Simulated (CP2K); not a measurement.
# A CP2K job on CH2BF3O (SMILES OC(F)(F)BF)

Wanted: energy and forces of CH2BF3O.

Program for the calculation: CP2K 2026.2.

### Step 1. The structure to begin with

The species is CH2BF3O (8 atoms), meant as a singlet with charge 0. SMILES: `OC(F)(F)BF`. The shape is that of a GFN2-xTB optimisation. This is one conformer, not always the lowest.

Bond lengths: O1–C2 1.343 Å, C2–F3 1.382 Å, C2–F4 1.382 Å, C2–B5 1.631 Å, B5–F6 1.294 Å, O1–H7 0.971 Å, B5–H8 1.168 Å. Angles: O1–C2–F3 110.1°, O1–C2–F4 109.6°, O1–C2–B5 112.0°, F3–C2–F4 101.9°, F3–C2–B5 111.0°, F4–C2–B5 111.7°, C2–B5–F6 117.2°, C2–O1–H7 110.8°, C2–B5–H8 122.6°, F6–B5–H8 120.1°.

### Step 2. The input as written

The input, molecule.xyz:

```xyz
8

O     -1.269300    -0.268150     0.580760
C      0.037040    -0.004390     0.414710
F      0.368180     1.175230     1.055100
F      0.789190    -0.929330     1.113160
B      0.454750     0.047740    -1.161230
F     -0.087030     0.972240    -1.887510
H     -1.500360    -0.285750     1.523450
H      1.207520    -0.707590    -1.638440
```

The input, run.inp:

```
&GLOBAL
    PROJECT run
    RUN_TYPE ENERGY_FORCE
    PRINT_LEVEL MEDIUM
&END

&FORCE_EVAL
    METHOD QUICKSTEP
    &DFT
        CHARGE 0
        MULTIPLICITY 1
        &QUICKSTEP
            METHOD AM1
            EPS_DEFAULT 1.0E-10
            &SE
                &COULOMB
                    CUTOFF [angstrom] 50
                    RC_RANGE [angstrom] 0
                &END
                &EXCHANGE
                    CUTOFF [angstrom] 50
                    RC_RANGE [angstrom] 0
                &END
            &END
        &END
        &POISSON
            PERIODIC NONE
            POISSON_SOLVER ANALYTIC
        &END
        &SCF
            SCF_GUESS ATOMIC
            EPS_SCF 1.0E-06
            MAX_SCF 100
            ADDED_MOS 4
            &DIAGONALIZATION
                ALGORITHM STANDARD
            &END
            &MIXING
                METHOD DIRECT_P_MIXING
                ALPHA 0.4
            &END
        &END
        &PRINT
            &MOMENTS
                PERIODIC F
                REFERENCE COM
                MAX_MOMENT 1
            &END
            &MO ON
                ENERGIES T
                OCCUPATION_NUMBERS T
                NDIGITS 6
                &EACH
                    QS_SCF 0
                &END
                ADD_LAST NUMERIC
            &END
            &HIRSHFELD OFF
            &END
        &END
    &END
    &SUBSYS
        &CELL
            ABC [angstrom] 18.7 18.1 19.4
            PERIODIC NONE
        &END
        &TOPOLOGY
            COORD_FILE_NAME molecule.xyz
            COORD_FILE_FORMAT XYZ
            &CENTER_COORDINATES
            &END
        &END
    &END
    &PRINT
        &FORCES ON
        &END
    &END
&END
```

Launch:

```bash
$ OMP_NUM_THREADS=1 cp2k.psmp -i run.inp -o run.out
```

Log:

```text
Possible matches for unknown subsection

 QUICKSTEP

   keyword UKS in section %__ROOT__%FORCE_EVAL%DFT score:  104
   keyword MULTIP in section %__ROOT__%FORCE_EVAL%DFT score:  104
   keyword ROKS in section %__ROOT__%FORCE_EVAL%DFT score:  103
   enum MULLIKEN in section %__ROOT__%FORCE_EVAL%DFT for keyword PLUS_U_METHOD score:  103
   keyword SUBCELLS in section %__ROOT__%FORCE_EVAL%DFT score:  103

 *******************************************************************************
 *   ___                                                                       *
 *  /   \                                                                      *
 * [ABORT]                                                                     *
 *  \___/               unknown subsection QUICKSTEP of section DFT            *
 *    |                                                                        *
 *  O/|                                                                        *
 * /| |                                                                        *
 * / \                                               input/input_parsing.F:192 *
 *******************************************************************************

 ===== Routine Calling Stack =====

            4 section_vals_parse
            3 section_vals_parse
            2 section_vals_parse
            1 read_input
```

Wall time 1.6 s (1 thread of Intel Xeon Platinum 8259CL at 2.50GHz (Skylake/Cascade Lake), shared host); peak memory 0.16 GiB.

### Step 3. Diagnosis

The input was rejected.

The log says `\___/               unknown subsection QUICKSTEP of section DFT`. The fault: unknown section.
